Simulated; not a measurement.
# BaRu3: what a guessed cell relaxes into

Where does this trial cell of BaRu3 go when cell and atoms are let free?

Method: DFT PBE, scalar-relativistic, plane waves, PAW.

## Step 1: Starting point

It takes space group Fm-3m (No. 225, cubic). The conventional cell has a = 6.298 Å, b = 6.298 Å, c = 6.298 Å, α = 90.00°, β = 90.00°, γ = 90.00°. Ba (site symmetry m-3m) has 8 Ru at 2.73 Å as nearest neighbours. Ru (site symmetry -43m) is surrounded by 4 Ba at 2.73 Å and 4 Ru at 2.73 Å. Around Ru (site symmetry m-3m) lie 8 Ru at 2.73 Å.

Coordinates:

```
Ba Ru
1.0
     0.00000    3.14906    3.14906
     3.14906    0.00000    3.14906
     3.14906    3.14906    0.00000
Ba Ru
1 3
Cartesian
  0.0000 0.0000 0.0000
  4.7236 4.7236 4.7236
  1.5745 1.5745 1.5745
  3.1491 3.1491 3.1491
```

The cell is invented: species swapped into a database cell of ErH3 (Fm-3m, No. 225), with Ba on the Er sites and Ru on the H sites. Its size is a rough estimate.

## Step 2: Probe: one point on a coarse mesh

Input file input.yaml:

```yaml
crystal:
  lattice:
    - [0.0, 3.14905837, 3.14905837]
    - [3.14905837, 0.0, 3.14905837]
    - [3.14905837, 3.14905837, 0.0]
  atoms:
    - { symbol: Ba, position: [0.0, 0.0, 0.0] }
    - { symbol: Ru, position: [0.75, 0.75, 0.75] }
    - { symbol: Ru, position: [0.25, 0.25, 0.25] }
    - { symbol: Ru, position: [0.5, 0.5, 0.5] }
basis:
  ecutwfc: 420
kpoints:
  mp_grid: { grid: [6, 6, 6] }
hamiltonian:
  xc: pbe
scf:
  occupations: { method: gaussian, width: 0.1 }
  lower_state_search: "off"
output:
  forces: true
  stress: true
  eigenvalues: true
```

On the command line:

```bash
$ dft run input.yaml --threads 1 --pin off --max-ram 2048MiB --backend cpu --events-out ev --progress --plain --runs-dir out
```

Log (excerpt; [...] marks lines left out):

```text
Warning: RAYON_NUM_THREADS=1 ignored (pool sized by the plan → 1); use --threads N
[...]
Pseudopotentials: kind: paw
Pseudopotential: Ba, paw, valence charge 10, recommended cutoff 420 eV (normal), Ba.paw
Pseudopotential: Ru, paw, valence charge 16, recommended cutoff 420 eV (normal), Ru.paw
Functional definition: PBE
[...]
Crystal: 4 atoms, lattice volume = 62.456 Å³
Basis set: ecut = 420 eV, 1243 PW (Γ), exchange–correlation on 60×60×60 points (8 copies of the dense FFT grid, shifted against one another)
Bands: 35, of which v1, the nominal top of the filled ones, is band 29 counted from 1 (28 counted from 0)
Symmetry: 48 space group operations
Space group: Fm-3m (ITA 225), of the structure as read, at distance tolerance 4.0e-5 Å
k-points: 16 of 216
[...]
SCF iter   1: F=—  HF=-23580.493935 eV  |F-HF|=—  |Δ(HF+E_count)|=         —  Δρ=1.84e-2  dr2=3.73e-1  ethr=1.77e-3  ⟨swp⟩=5.9  Hψ=2256  notcnv=0
[...]
SCF iter   7: F=-23580.449259 eV  HF=-23580.449259 eV  |F-HF|=2.03e-9  |Δ(HF+E_count)|=   5.30e-9  Δρ=2.19e-6  dr2=3.40e-9  ethr=1.72e-10  ⟨swp⟩=7.0  Hψ=2374  notcnv=0
[...]
SCF converged after 7 iterations
Free energy (F): -23580.449259 eV
[...]
E sigma→0 (E₀):  -23580.425664 eV
Entropy (-TS):   -0.047191 eV (-11.798 meV/atom)
Fermi energy:    21.708977 eV
[...]
--- Forces (eV/Å), atoms counted from 1 ---
  atom   1  Ba    -0.00000000     0.00000000    -0.00000000
  atom   2  Ru     0.00000000    -0.00000000    -0.00000000
  atom   3  Ru     0.00000000    -0.00000000    -0.00000000
  atom   4  Ru     0.00000000    -0.00000000    -0.00000000
[...]
--- Stress (GPa, compression-positive) ---
       25.067296      -0.000000      -0.000000
       -0.000000      25.067296       0.000000
        0.000000      -0.000000      25.067296
  P = ⅓ Tr σ = 25.0673 GPa (250.673 kbar)
--- Band table (eV; the first three rows and the last of 16) ---
[...]
```

It took 3 s on 1 thread of AMD EPYC 7B13 (Zen 3), shared host; peak memory 0.4 GiB.

From the probe: pressure 25.1 GPa, largest force 0.00 eV/Å, gap on this mesh none (metal). A cheap, loose relaxation comes first.

## Step 3: A loose first relaxation

input.yaml: that of step 2 with these lines changed.

```diff
@@ -23 +23,6 @@
   eigenvalues: true
+relax:
+  adjacent_minimum: "off"
+  f_tol: 0.04
+  max_steps: 70
+  cell: { stress_tol: 0.4 }
```

On the command line:

```bash
$ dft run input.yaml --threads 1 --pin off --max-ram 2048MiB --backend cpu --events-out ev --progress --plain --runs-dir out
```

Log:

```text
Warning: RAYON_NUM_THREADS=1 ignored (pool sized by the plan → 1); use --threads N
Engine: dft, x86_64-unknown-linux-gnu
Pseudopotentials: kind: paw
Pseudopotential: Ba, paw, valence charge 10, recommended cutoff 420 eV (normal), Ba.paw
Pseudopotential: Ru, paw, valence charge 16, recommended cutoff 420 eV (normal), Ru.paw
Functional definition: PBE
  parameter kappa = 0.804
  parameter beta = 0.06672455060314922
  exchange = pbe_x(kappa = kappa, mu = beta*pi^2/3)
  correlation = pbe_c(beta = beta)
Crystal: 4 atoms, lattice volume = 62.456 Å³
Basis set: ecut = 420 eV, 1243 PW (Γ), exchange–correlation on 60×60×60 points (8 copies of the dense FFT grid, shifted against one another)
Bands: 35, of which v1, the nominal top of the filled ones, is band 29 counted from 1 (28 counted from 0)
Symmetry: 48 space group operations
Space group: Fm-3m (ITA 225), of the structure as read, at distance tolerance 4.0e-5 Å
k-points: 16 of 216
Non-local potential: Ba, projectors of the file, l = 0: 3, l = 1: 2, l = 2: 2, l = 3: 2
Non-local potential: Ru, projectors of the file, l = 0: 3, l = 1: 2, l = 2: 2, l = 3: 1
PAW form: soft (Blöchl's): semilocal exchange-correlation on the pseudo side does not see the compensation charge
PAW one-centre angular grid: Ba, 194 points (default); XC on 64 Gauss nodes
PAW one-centre angular grid: Ru, 590 points (default); XC on 64 Gauss nodes
Initial density: superposition of atomic densities (neutral atoms: chi_scale 0, normalization atom), corrected by the library's trained network
Initial wavefunctions: pseudopotential atomic-orbital guess
Functional: x = pbe(κ = 0.804, μ = 0.2195149727645171), c = pbe(β = 0.06672455060314922)
SCF iter   1: F=—  HF=-23580.493935 eV  |F-HF|=—  |Δ(HF+E_count)|=         —  Δρ=1.84e-2  dr2=3.73e-1  ethr=1.77e-3  ⟨swp⟩=5.9  Hψ=2256  notcnv=0
preconditioner: auto → Kerker (q_TF=auto, 2.695 Å⁻¹)  [metal: Δε(μ)=0.016 eV  Ē_g=7.599 eV  σ=0.100 eV  W_gap=0.09  n_scr=14 (ndim 8)  ℏωp=27.4 eV  f_vac=0.000  D(μ)=9.99/eV (n_scr^D=168)]
SCF iter   2: F=—  HF=-23580.463005 eV  |F-HF|=—  |Δ(HF+E_count)|=   3.09e-2  Δρ=8.81e-3  dr2=9.52e-2  ethr=6.42e-4  ⟨swp⟩=1.9  Hψ=913  notcnv=0  defer=4
SCF iter   3: F=—  HF=-23580.450061 eV  |F-HF|=—  |Δ(HF+E_count)|=   1.29e-2  Δρ=1.30e-3  dr2=2.23e-3  ethr=1.64e-4  ⟨swp⟩=2.0  Hψ=935  notcnv=0  defer=4
SCF iter   4: F=—  HF=-23580.449275 eV  |F-HF|=—  |Δ(HF+E_count)|=   7.86e-4  Δρ=4.45e-4  dr2=1.18e-4  ethr=3.85e-6  ⟨swp⟩=2.1  Hψ=936  notcnv=0  defer=4
SCF iter   5: F=—  HF=-23580.449251 eV  |F-HF|=—  |Δ(HF+E_count)|=   2.37e-5  Δρ=1.03e-4  dr2=2.75e-6  ethr=2.04e-7  ⟨swp⟩=2.1  Hψ=944  notcnv=0  defer=4
SCF iter   6: F=—  HF=-23580.449259 eV  |F-HF|=—  |Δ(HF+E_count)|=   8.02e-6  Δρ=1.51e-5  dr2=1.35e-7  ethr=4.74e-9  ⟨swp⟩=2.2  Hψ=1014  notcnv=0  defer=4
SCF iter   7: F=-23580.449259 eV  HF=-23580.449259 eV  |F-HF|=2.03e-9  |Δ(HF+E_count)|=   5.30e-9  Δρ=2.19e-6  dr2=3.40e-9  ethr=1.72e-10  ⟨swp⟩=7.0  Hψ=2374  notcnv=0
SCF 1 converged in 7 iterations: F = -23580.449259 eV  dr2 = 3.40e-9
relax step   1: F+E_penalty+E_count = -23580.44925923 eV  Δ(F+E_penalty+E_count) = +0.000e0 eV  max|allowed force component| = 6.939e-17 eV/Å  Δτ_max = 0.0000 Å  P = +25.067 GPa  Ω = 62.456 Å³  (7 SCF iters, dr2 threshold 1.00e-7 eV, accepted)
Crystal: 4 atoms, lattice volume = 72.042 Å³
Basis set: ecut = 420 eV, 1411 PW (Γ), exchange–correlation on 60×60×60 points (8 copies of the dense FFT grid, shifted against one another)
Initial density: handed on by an earlier stage of this run
Initial wavefunctions: those handed on with the density
iter 1 solved again at ethr=5.50e-4 eV; its pass at ethr=3.10e-3 eV (dr2=3.19e-1 eV) is discarded
SCF iter   1: F=—  HF=-23581.132652 eV  |F-HF|=—  |Δ(HF+E_count)|=         —  Δρ=1.71e-2  dr2=3.21e-1  ethr=5.50e-4  ⟨swp⟩=1.8  Hψ=3476  notcnv=0
preconditioner: auto → Kerker (q_TF=auto, 2.631 Å⁻¹)  [metal: Δε(μ)=0.009 eV  Ē_g=5.572 eV  σ=0.100 eV  W_gap=0.05  n_scr=14 (ndim 8)  ℏωp=24.7 eV  f_vac=0.000  D(μ)=13.29/eV (n_scr^D=258)]
SCF iter   2: F=—  HF=-23581.095151 eV  |F-HF|=—  |Δ(HF+E_count)|=   3.75e-2  Δρ=8.82e-3  dr2=7.92e-2  ethr=5.50e-4  ⟨swp⟩=1.9  Hψ=644  notcnv=0
SCF iter   3: F=—  HF=-23581.084737 eV  |F-HF|=—  |Δ(HF+E_count)|=   1.04e-2  Δρ=1.55e-3  dr2=1.26e-3  ethr=1.36e-4  ⟨swp⟩=2.1  Hψ=910  notcnv=0
SCF iter   4: F=—  HF=-23581.084570 eV  |F-HF|=—  |Δ(HF+E_count)|=   1.67e-4  Δρ=4.15e-4  dr2=1.34e-4  ethr=2.17e-6  ⟨swp⟩=2.2  Hψ=1058  notcnv=0
SCF iter   5: F=—  HF=-23581.084557 eV  |F-HF|=—  |Δ(HF+E_count)|=   1.38e-5  Δρ=1.10e-4  dr2=6.50e-6  ethr=2.31e-7  ⟨swp⟩=2.3  Hψ=1034  notcnv=0
SCF iter   6: F=-23581.084556 eV  HF=-23581.084556 eV  |F-HF|=1.11e-7  |Δ(HF+E_count)|=   6.97e-7  Δρ=2.25e-5  dr2=3.11e-7  ethr=6.90e-10  ⟨swp⟩=6.3  Hψ=3440  notcnv=0
SCF 2 converged in 6 iterations: F = -23581.084556 eV  dr2 = 3.11e-7
relax step   2: F+E_penalty+E_count = -23581.08455580 eV  Δ(F+E_penalty+E_count) = -6.353e-1 eV  max|allowed force component| = 2.313e-16 eV/Å  Δτ_max = 0.0000 Å  P = -0.390 GPa  Ω = 72.042 Å³  energy of the carried Pulay correction = -2.791e-3 eV  (6 SCF iters, dr2 threshold 4.00e-7 eV, accepted)
Basis set: ecut = 420 eV, 1411 PW (Γ), exchange–correlation on 64×64×64 points (8 copies of the dense FFT grid, shifted against one another)
Initial wavefunctions: pseudopotential atomic-orbital guess (no wavefunctions were taken with the density)
iter 1 solved again at ethr=7.08e-7 eV; its pass at ethr=3.10e-3 eV (dr2=4.11e-4 eV) is discarded
SCF iter   1: F=—  HF=-23581.087116 eV  |F-HF|=—  |Δ(HF+E_count)|=         —  Δρ=4.97e-4  dr2=6.85e-6  ethr=7.08e-7  ⟨swp⟩=3.2  Hψ=3618  notcnv=0
preconditioner: auto → Kerker (q_TF=auto, 2.631 Å⁻¹)  [metal: Δε(μ)=0.006 eV  Ē_g=5.584 eV  σ=0.100 eV  W_gap=0.03  n_scr=14 (ndim 8)  ℏωp=24.7 eV  f_vac=0.000  D(μ)=12.78/eV (n_scr^D=228)]
SCF iter   2: F=—  HF=-23581.087403 eV  |F-HF|=—  |Δ(HF+E_count)|=   2.87e-4  Δρ=2.56e-4  dr2=1.91e-6  ethr=1.18e-8  ⟨swp⟩=2.2  Hψ=766  notcnv=0
SCF iter   3: F=—  HF=-23581.087503 eV  |F-HF|=—  |Δ(HF+E_count)|=   1.00e-4  Δρ=7.18e-6  dr2=1.82e-8  ethr=3.30e-9  ⟨swp⟩=2.5  Hψ=983  notcnv=0
SCF iter   4: F=—  HF=-23581.087503 eV  |F-HF|=—  |Δ(HF+E_count)|=   1.31e-9  Δρ=2.50e-6  dr2=2.86e-9  ethr=3.14e-11  ⟨swp⟩=2.8  Hψ=975  notcnv=0
iter 5 did not close the SCF: its close was put off for the readings that it lacked (scf_convergence_deferred on its scf_iter line)
SCF iter   5: F=-23581.087503 eV  HF=-23581.087503 eV  |F-HF|=9.09e-11  |Δ(HF+E_count)|=   2.23e-9  Δρ=3.81e-7  dr2=1.52e-10  ethr=4.92e-12  ⟨swp⟩=2.6  Hψ=914  notcnv=0
SCF iter   6: F=-23581.087503 eV  HF=-23581.087503 eV  |F-HF|=1.09e-11  |Δ(HF+E_count)|=  3.27e-11  Δρ=7.46e-8  dr2=3.66e-12  ethr=1.00e-12  ⟨swp⟩=3.1  Hψ=1727  notcnv=0
SCF 3 converged in 6 iterations: F = -23581.087503 eV  dr2 = 3.66e-12
relax step   3: F+E_penalty+E_count = -23581.08750291 eV  Δ(F+E_penalty+E_count) = -2.947e-3 eV  max|allowed force component| = 3.099e-16 eV/Å  Δτ_max = 0.0000 Å  P = -0.322 GPa  Ω = 72.042 Å³  stress off target by 3.22e-1 GPa  SCF on the basis re-selected at this cell (its energy is not comparable with the rows above)  (6 SCF iters)
basis re-selected at this cell: Δ(F+E_penalty+E_count) = -2.947e-3 eV, ΔP = +0.068 GPa vs the last step (what re-selecting the basis moved, of the pressure what is left beyond the Pulay correction that the steps carried, after the strain that the cell walked since its last selection, with what the two solves' SCF thresholds leave and, on support functions, any second-order correction that the steps lacked; it is no measure of the basis error at this ecutwfc). The dense FFT grid was sized anew with the basis: this SCF ran on 32×32×32 points, the steps before it on 30×30×30, so part of this shift can come from that change (see relax.cell in the input reference). This SCF's stress stands 3.22e-1 GPa from its target on what of the cell is left free (relax.cell.stress_tol is 4.00e-1 GPa) and its largest allowed force component is 3.10e-16 eV/Å (relax.f_tol is 4.00e-2 eV/Å): within both
SCF converged after 6 iterations
Free energy (F): -23581.087503 eV
Harris-Foulkes:  -23581.087503 eV  (|F-HF|=1.09e-11)
Internal energy: -23581.023584 eV  (E = F + TS)
E sigma→0 (E₀):  -23581.055543 eV
Entropy (-TS):   -0.063919 eV (-15.980 meV/atom)
Fermi energy:    18.232059 eV
--- Per-component energies (eV) ---
  E_band       = -321.427527
  E_kinetic    = 1720.120076
  E_local      = -4953.220442  (includes V_loc(G=0)·N_el)
  E_nonlocal   = 1097.782712
  E_hartree    = 1686.795222
  E_xc         = -738.627060
  E_vxc        = -852.020460  (∫ρ·V_xc dr)
  E_paw        = -15613.070379  (= ΣΔE_a)
  E_vpaw       = -707.679261  (= ΣTr[D̂ρ^β])
  E_aug_tail   = -0.000530  (compensation charges beyond the density's cutoff)
  E_ewald      = -6780.803182
  E_smearing   = -0.063919  (= −TS)
  E_closure    = -0.000000  (closes the sum)
  Σ components = -23581.087503   (vs F -23581.087503, Δ=0.00e0)
--- Forces (eV/Å), atoms counted from 1 ---
  atom   1  Ba    -0.00000000     0.00000000     0.00000000
  atom   2  Ru    -0.00000000    -0.00000000    -0.00000000
  atom   3  Ru     0.00000000     0.00000000     0.00000000
  atom   4  Ru     0.00000000     0.00000000     0.00000000
  max |Σ_I F_I| component: 7.40e-17 eV/Å
--- Stress (GPa, compression-positive) ---
       -0.322321      -0.000000      -0.000000
        0.000000      -0.322321       0.000000
       -0.000000       0.000000      -0.322321
  P = ⅓ Tr σ = -0.3223 GPa (-3.223 kbar)
--- Band table (eV; the first three rows and the last of 16) ---
  k-point 0: bands = ["-54.2332", "-54.0198", "-54.0151", "-24.2646", "-24.2646", "-24.2646", "-24.0923", "-24.0923", "-24.0923", "-23.9843", "-23.9843", "-23.9843", "-8.3012", "5.9303", "5.9303", "5.9303", "13.1777", "13.8769", "13.8769", "15.6762", "15.6762", "15.6762", "16.8616", "16.8616", "16.8616", "17.2466", "17.2466", "17.2466", "18.2071", "18.2071", "18.4819", "18.4819", "22.2847", "22.2847", "22.2847"]
  k-point 1: bands = ["-54.2320", "-54.0203", "-54.0159", "-24.2712", "-24.2712", "-24.2681", "-24.0852", "-24.0852", "-24.0745", "-24.0003", "-23.9849", "-23.9849", "-8.2864", "5.8244", "5.9254", "5.9254", "13.7269", "14.1416", "14.1416", "15.2771", "15.5619", "15.5619", "16.5426", "16.6049", "16.6049", "17.3669", "17.3669", "17.9201", "18.1541", "18.1541", "18.5480", "18.5480", "20.5863", "22.0342", "22.0342"]
  k-point 2: bands = ["-54.2295", "-54.0209", "-54.0177", "-24.2831", "-24.2831", "-24.2673", "-24.0724", "-24.0724", "-24.0545", "-24.0243", "-23.9860", "-23.9860", "-8.2572", "5.6445", "5.9167", "5.9167", "14.6651", "14.8004", "14.8004", "15.1906", "15.4530", "15.4530", "16.2668", "16.2668", "16.3831", "16.9940", "16.9940", "17.6837", "18.0967", "18.0967", "18.7934", "18.7934", "19.5322", "21.5938", "21.5938"]
  k-point 15: bands = ["-54.2266", "-54.0217", "-54.0198", "-24.3205", "-24.2947", "-24.2426", "-24.1051", "-24.0303", "-24.0273", "-24.0181", "-23.9989", "-23.9951", "-8.2297", "5.6483", "5.8656", "5.9440", "14.1175", "14.1740", "15.0738", "15.3913", "15.5822", "15.6114", "16.1968", "16.5405", "16.7536", "16.7592", "17.2477", "17.4914", "18.2591", "18.2973", "18.7276", "19.4323", "20.6638", "20.7407", "21.1834"]
--- Relaxed structure (2 steps of the walk, 2 accepted, 1 SCFs on fresh bases) ---
  F+E_penalty+E_count = -23581.08750291 eV   max|allowed force component| = 3.099e-16 eV/Å   (the final SCF, on the basis selected at the relaxed cell)
  cell:  # Å, volume = 72.0424 Å³
    - [-4.912257100463405e-34, 3.3025749655375005, 3.3025749655375005]
    - [3.3025749655375005, -7.2529436280748165e-34, 3.3025749655375005]
    - [3.3025749655375005, 3.3025749655375005, -4.060374588713674e-34]
  atoms:
    - { symbol: Ba, position: [-1.3888170371955813e-34, 2.459098056685754e-34, 1.3123683929462832e-34] }
    - { symbol: Ru, position: [0.7499999999999998, 0.7499999999999998, 0.7499999999999998] }
    - { symbol: Ru, position: [0.24999999999999997, 0.24999999999999997, 0.24999999999999997] }
    - { symbol: Ru, position: [0.49999999999999994, 0.49999999999999994, 0.49999999999999994] }
```

Run time: 5.8 s. Hardware: 1 thread of AMD EPYC 7B13 (Zen 3), shared host; peak memory 0.43 GiB.

The steps of the relaxation:

```
step  E - E(step 1) (eV/cell)  largest force component (eV/Å)  pressure (GPa)  volume (Å³)
   1                   0.0000                          0.0000           25.07        62.46
   2                  -0.6353                          0.0000           -0.39        72.04
   3                  -0.6382                          0.0000           -0.32        72.04
```

Step 1 is the start. Step 3 repeats the geometry before it on a plane-wave basis chosen anew for that cell, so its energy need not be comparable with the rows above.

Lengths and angles in the start's conventional setting:

|  | before | after | change |
| --- | --- | --- | --- |
| a (Å) | 6.298 | 6.605 | +4.9 % |
| b (Å) | 6.298 | 6.605 | +4.9 % |
| c (Å) | 6.298 | 6.605 | +4.9 % |
| volume (Å³/atom) | 15.61 | 18.01 | +15.3 % |
| shortest distance (Å) | 2.727 | 2.860 | +4.9 % |
| space group (0.01 Å) | Fm-3m | Fm-3m | same |

Forces and stress were held to the start's 48 operations: a distortion of lower symmetry was not tested.

## Step 4: Spin check on a coarse mesh

Input file input.yaml:

```yaml
crystal:
  lattice:
    - [0.0, 3.3025749655, 3.3025749655]
    - [3.3025749655, 0.0, 3.3025749655]
    - [3.3025749655, 3.3025749655, 0.0]
  atoms:
    - { symbol: Ba, position: [0.0, 0.0, 0.0] }
    - { symbol: Ru, position: [0.75, 0.75, 0.75], spin: 1.0 }
    - { symbol: Ru, position: [0.25, 0.25, 0.25], spin: 1.0 }
    - { symbol: Ru, position: [0.5, 0.5, 0.5], spin: 1.0 }
basis:
  ecutwfc: 420
kpoints:
  mp_grid: { grid: [4, 4, 4] }
hamiltonian:
  xc: pbe
scf:
  occupations: { method: gaussian, width: 0.1 }
  lower_state_search: "off"
output:
  forces: true
  stress: true
  eigenvalues: true
  populations: true
magnetization:
  spin_polarized: true
```

On the command line:

```bash
$ dft run input.yaml --threads 1 --pin off --max-ram 2048MiB --backend cpu --events-out ev --progress --plain --runs-dir out
```

Log (excerpt; [...] marks lines left out):

```text
[...]
SCF converged after 16 iterations
Magnetization: 3.3117 μB (30.6559 up, 27.3441 down)
Absolute magnetization: 3.4425 μB (∫|ρ↑−ρ↓|, with the PAW one-centre terms)
Spin contamination: 0.0330 ħ² per cell (⟨S²⟩ above its minimum at these occupations)
Per-site moments (μB) at R_I (Å): [(-0.005706096151158146, 1.1797969499355252), (1.07753735698593, 1.1797969499355252), (1.0775373569859301, 1.1797969499355252), (1.115058371437079, 1.1797969499355252)]
Free energy (F): -23581.185420 eV
[...]
E sigma→0 (E₀):  -23581.172614 eV
Entropy (-TS):   -0.025612 eV (-6.403 meV/atom)
Fermi energy:    18.228130 eV
[...]
--- Forces (eV/Å), atoms counted from 1 ---
  atom   1  Ba    -0.00000000     0.00000000    -0.00000000
  atom   2  Ru    -0.00000000     0.00000000    -0.00000000
  atom   3  Ru    -0.00000000    -0.00000000    -0.00000000
  atom   4  Ru     0.00000000    -0.00000000    -0.00000000
[...]
--- Stress (GPa, compression-positive) ---
        1.731164       0.000000       0.000000
        0.000000       1.731164       0.000000
        0.000000       0.000000       1.731164
  P = ⅓ Tr σ = 1.7312 GPa (17.312 kbar)
--- Band table (eV; the first three rows and the last of 16) ---
[...]
--- Löwdin populations: 4 sites ---
  site symbol       q [e]    m [muB]
     0     Ba      8.3021     0.0002
     1     Ru     16.3868     1.1049
     2     Ru     16.3868     1.1049
     3     Ru     16.0790     1.1850
  spilling = 0.014574 (of n_electrons = 58.000000)
```

Wall time 3.8 s (1 thread of AMD EPYC 7B13 (Zen 3), shared host); peak memory 0.4 GiB.

Per atom:

```csv
atom,moment in the atom's sphere (μB),Löwdin electrons
Ba1,-0.01,8.30
Ru2,1.08,16.39
Ru3,1.08,16.39
Ru4,1.12,16.08
```

The Löwdin counts miss 0.85 of the 58 electrons, which the atomic orbitals do not span, so they are no charges.

The same cell is solved with trial moments on Ru. The largest site moment that stays is 1.12 μB and the cell's total 3.31 μB. The workflow keeps spin only above 0.25 μB on a site, so spin is kept from here on.

(Part 1 of 2 ends here.)
